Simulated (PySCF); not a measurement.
# CHAlFN (SMILES N#[C][AlH][F]): a chain of runs

Aim: a geometry optimisation (HF-D3(0)/pcseg-1), then the harmonic vibrations, then the energy (CCSD(T)/Roos-DZ), then the excited states (EOM-CCSD/6-31G**) of CHAlFN. 

The calculation is run with PySCF 2.14.0.

## (1) The structure to begin with

CHAlFN: 5 atoms, total charge 0, spin state singlet. SMILES: `N#[C][AlH][F]`. Geometry: a rough force-field guess. The run starts from this shape.

Bond lengths: N1–C2 1.223 Å, C2–Al3 1.972 Å, Al3–F4 1.769 Å, Al3–H5 1.570 Å. Angles: N1–C2–Al3 178.9°, C2–Al3–F4 117.3°, C2–Al3–H5 119.1°, F4–Al3–H5 123.3°.

## (2) A geometry optimisation at HF-D3(0)/pcseg-1 (run 1)

mol.xyz

```xyz
5

N      2.077700    -1.031700     0.900100
C      1.048700    -0.522400     0.479500
Al    -0.619100     0.265700    -0.217800
F     -0.921800     0.121700    -1.954500
H     -1.535600     1.093100     0.751300
```

job.py

```python
from pyscf import gto
from pyscf.geomopt.geometric_solver import kernel as optimise

system = gto.Mole()
system.atom = 'mol.xyz'
system.verbose = 3
system.max_memory = 1860
system.basis = 'pcseg-1'
system.build()

mf = system.RHF()
mf.disp = 'd3zero'
converged, mol_eq = optimise(mf, maxsteps=100)
print('converged:', converged)
print(mol_eq.tostring())

mf.reset(mol_eq)
system = mol_eq
mf.kernel()
etot = mf.e_tot
print(f'total energy: {etot:.8f} hartree')
```

Started as:

```
$ OMP_NUM_THREADS=1 python job.py
```

The program printed:

```text
maxiter                   100
[... 42 lines left out ...]
WARN: Mole.unit (angstrom) is changed to Bohr
[... 22 lines left out ...]
converged SCF energy = -434.263282522224
[... 62 lines left out ...]
converged SCF energy = -434.264714044049
[... 62 lines left out ...]
converged SCF energy = -434.264753669574
[... 53 lines left out ...]
Converged! =D
[... 1 line left out ...]
converged: True
N           1.99700824       -1.00376206        0.85240432
C           1.05007958       -0.53381740        0.43334717
Al         -0.58141843        0.29136315       -0.21247691
F          -0.86338969        0.09914937       -1.82372760
H          -1.55237971        1.07346693        0.70905302
converged SCF energy = -434.264757086699
total energy: -434.26475709 hartree
```

Run time: 20 s. Hardware: 1 thread of Arm Neoverse V2, shared host; peak memory 0.18 GiB.

Step by step:

```
step  energy from the first frame kept (eV)  largest force (eV/Å)
   0                                 0.0000                9.7174
   1                                -0.6458                2.6747
   2                                -0.6664                0.4569
   3                                -0.6616                1.6966
   4                                -0.6847                0.2453
   5                                -0.6855                0.0305
   6                                -0.6857                0.0425
   7                                -0.6858                0.0232
   8                                -0.6859                0.0093
   9                                -0.6859                0.0069
```

After the run. Bond lengths: N1–C2 1.137 Å, C2–Al3 1.939 Å, Al3–F4 1.647 Å, Al3–H5 1.550 Å. Angles: N1–C2–Al3 177.8°, C2–Al3–F4 114.8°, C2–Al3–H5 122.9°, F4–Al3–H5 122.2°.

## (3) Vibrational wavenumbers at HF-D3(0)/pcseg-1 (run 2)

input.xyz

```xyz
5

N      1.902105    -0.871664     1.160903
C      0.955177    -0.401719     0.741846
Al    -0.676321     0.423461     0.096022
F     -0.958293     0.231247    -1.515229
H     -1.647283     1.205565     1.017552
```

job.py

```python
import numpy
from pyscf import gto, scf, symm
from pyscf.hessian import thermo

mol = gto.M(
    atom='input.xyz',
    spin=0,
    verbose=3,
    max_memory=1860,
    basis='pcseg-1',
)

calc0 = scf.RHF(mol)
calc0.disp = 'd3zero'
calc0.kernel()

e_tot = calc0.e_tot
print(f'total energy: {e_tot:.8f} hartree')
hess = calc0.Hessian().kernel()
modes = thermo.harmonic_analysis(mol, hess)
print('frequencies (1/cm)', numpy.round(modes['freq_wavenumber'], 1))
symm.geom.TOLERANCE = 1e-3  # for the symmetry number
th = thermo.thermo(calc0, modes['freq_au'], 298.15, 101325)
thermo.dump_thermo(mol, th)
```

Started as:

```
$ OMP_NUM_THREADS=1 python job.py
```

The program printed:

```text
converged SCF energy = -434.264757086522
total energy: -434.26475709 hartree

WARN: DFTD3 does not support analytical Hessian, using finite difference

WARN: Mole.unit (angstrom) is changed to Bohr

frequencies (1/cm) [ 156.4  244.7  347.4  527.3  571.4  697.6  895.2 2152.5 2534.8]
temperature 298.1500 [K]
pressure 101325.00 [Pa]
Rotational constants [GHz] 22.57609 3.11823 2.73981
Symmetry number 1
Zero-point energy (ZPE) 0.01852 [Eh]   48612.985 [J/mol]
                           tot       elec      trans        rot        vib
Entropy [J/mol/K]       296.189      0.000    162.256    104.287     29.646
Cv [J/mol/K]             62.092      0.000     12.472     12.472     37.148
Cp [J/mol/K]             70.406      0.000     20.786     12.472     37.148
Internal energy [J/mol]                      3718.434   3718.434  53969.973
Internal energy [Eh]   -434.24137  -434.26476
Enthalpy [J/mol]                             6197.391   3718.434  53969.973
Enthalpy [Eh]          -434.24042
Gibbs free energy [J/mol]                  -42179.270 -27374.631  45130.900
Gibbs free energy [Eh] -434.27406
```

It took 17 s on 1 thread of Arm Neoverse V2, shared host; peak memory 0.17 GiB.

## (4) A single-point energy at CCSD(T)/Roos-DZ (run 3)

run.py

```python
from pyscf import gto, cc

mol = gto.M(
    atom='''
N        1.997008      -1.003762       0.852404
C        1.050080      -0.533817       0.433347
Al      -0.581418       0.291363      -0.212477
F       -0.863390       0.099149      -1.823728
H       -1.552380       1.073467       0.709053
''',
    verbose=4,
    max_memory=1860,
    basis='roos-dz',
)

calc0 = mol.RHF()
calc0.kernel()

mycc = cc.CCSD(calc0, frozen=8)
mycc.kernel()
e_t = mycc.ccsd_t()
etot = mycc.e_tot + e_t
print('E(%s) = %.9f' % ('CCSD(T)', etot))
dip = calc0.dip_moment()
pop, q = calc0.mulliken_pop()
```

Started as:

```
$ OMP_NUM_THREADS=1 python run.py
```

The program printed:

```text
PySCF version 2.14.0

[... 63 lines left out ...]
converged SCF energy = -434.427873721614
[... 12 lines left out ...]
Init t2, MP2 energy = -435.020887482854  E_corr(MP2) -0.593013761239488
[... 12 lines left out ...]
CCSD converged
[... 3 lines left out ...]
Dipole moment(X, Y, Z, Debye): -2.66951,  1.66276,  0.33273
[... 111 lines left out ...]
charge of    4H =     -0.06837
```

Wall time 49 s (1 thread of Arm Neoverse V2, shared host); peak memory 0.75 GiB.

## (5) The vertical excitations at EOM-CCSD/6-31G(d,p) (spherical functions, root kind ee, spin of roots triplet) (run 4)

input.py

```python
import numpy
from pyscf import gto, cc

molecule = gto.M(
    atom='''
N        1.997008      -1.003762       0.852404
C        1.050080      -0.533817       0.433347
Al      -0.581418       0.291363      -0.212477
F       -0.863390       0.099149      -1.823728
H       -1.552380       1.073467       0.709053
''',
    charge=0,
    max_memory=1860,
    basis='6-31g**',
    verbose=4,
)

mf = molecule.RHF()
mf.kernel()

mycc = cc.CCSD(mf, frozen=8)
mycc.kernel()
energy = mycc.e_tot
print(f'total energy: {energy:.8f} hartree')

e, vec = mycc.eomee_ccsd_triplet(nroots=3)
roots = numpy.atleast_1d(e) * 27.211386
print('EOM-EE-CCSD roots (eV)')
for i, w in enumerate(roots, 1):
    print('%3d %10.4f' % (i, w))
```

Started as:

```
$ OMP_NUM_THREADS=1 python input.py
```

The program printed:

```text
PySCF version 2.14.0

[... 61 lines left out ...]
converged SCF energy = -434.322646097819
[... 12 lines left out ...]
Init t2, MP2 energy = -434.821139695064  E_corr(MP2) -0.498493597245226
[... 12 lines left out ...]
CCSD converged
[... 1 line left out ...]
total energy: -434.83482790 hartree
[... 1 line left out ...]
******** <class 'pyscf.cc.eom_rccsd.EOMEETriplet'> ********
max_space = 20
max_cycle = 50
conv_tol = 1e-07
partition = None
EOM-CCSD root 0 E = 0.2225777700566883  qpwt = 0.970574  conv = True
EOM-CCSD root 1 E = 0.2388673383308059  qpwt = 0.935965  conv = True
EOM-CCSD root 2 E = 0.2513527324237973  qpwt = 0.956377  conv = True
EOM-EE-CCSD roots (eV)
  1     6.0566
  2     6.4999
  3     6.8397
```

It took 26 s on 1 thread of Arm Neoverse V2, shared host; peak memory 0.31 GiB.

The roots found:

```
excited state  energy (eV)
            1        6.057
            2        6.500
            3        6.840
```

## (6) Outcome

| quantity | value |
| --- | --- |
| run 1, HF-D3(0)/pcseg-1: total energy at the end | -434.26476 Eh |
| run 1, HF-D3(0)/pcseg-1: dipole moment | 3.24 D |
| run 1, HF-D3(0)/pcseg-1: HOMO energy | -13.40 eV |
| run 1, HF-D3(0)/pcseg-1: LUMO energy | 0.43 eV |
| run 1, HF-D3(0)/pcseg-1: HOMO–LUMO gap | 13.83 eV |
| run 1, HF-D3(0)/pcseg-1: dispersion energy | -4.45 kJ/mol |
| run 2, HF-D3(0)/pcseg-1: lowest harmonic wavenumber | 156 cm⁻¹ |
| run 2, HF-D3(0)/pcseg-1: highest harmonic wavenumber | 2535 cm⁻¹ |
| run 2, HF-D3(0)/pcseg-1: zero-point energy | 48.6 kJ/mol |
| run 2, HF-D3(0)/pcseg-1: ideal-gas entropy at 298.15 K (symmetry number 1 as used) | 70.8 cal/(mol K) |
| run 3, CCSD(T)/Roos-DZ: total energy | -435.05468 Eh |
| run 3, CCSD(T)/Roos-DZ: dipole moment (Hartree–Fock density) | 3.16 D |
| run 3, CCSD(T)/Roos-DZ: HOMO energy (Hartree–Fock orbitals) | -13.33 eV |
| run 3, CCSD(T)/Roos-DZ: LUMO energy (Hartree–Fock orbitals) | 0.22 eV |
| run 3, CCSD(T)/Roos-DZ: HOMO–LUMO gap (Hartree–Fock orbitals) | 13.55 eV |
| run 3, CCSD(T)/Roos-DZ: correlation energy (8 core orbitals frozen) | -626.8 mEh |
| run 3, CCSD(T)/Roos-DZ: (T) correction | -23.87 mEh |
| run 3, CCSD(T)/Roos-DZ: T1 diagnostic | 0.015 |
| run 4, EOM-CCSD/6-31G**: ground-state or mean-field energy | -434.83483 Eh |
| run 4, EOM-CCSD/6-31G**: dipole moment (Hartree–Fock density) | 3.09 D |
| run 4, EOM-CCSD/6-31G**: HOMO energy (Hartree–Fock orbitals) | -13.14 eV |
| run 4, EOM-CCSD/6-31G**: LUMO energy (Hartree–Fock orbitals) | 0.72 eV |
| run 4, EOM-CCSD/6-31G**: HOMO–LUMO gap (Hartree–Fock orbitals) | 13.85 eV |
| run 4, EOM-CCSD/6-31G**: correlation energy (8 core orbitals frozen) | -512.2 mEh |
| run 4, EOM-CCSD/6-31G**: T1 diagnostic | 0.015 |
| run 4, EOM-CCSD/6-31G**: lowest triplet excitation energy | 6.06 eV |

The optimisation (run 1, HF-D3(0)/pcseg-1) took 9 steps and changed the energy by -0.686 eV. All 9 modes (run 2, HF-D3(0)/pcseg-1) are real, so the shape is a minimum at this level. Mulliken charges (run 2, HF-D3(0)/pcseg-1) run from -0.62 on F4 to +1.24 on Al3; they depend strongly on the basis. The triples (run 3, CCSD(T)/Roos-DZ) make up 3.8 % of the correlation energy. The basis has no diffuse functions, so Rydberg states are missing or pushed up, and the true lowest state may lie lower.
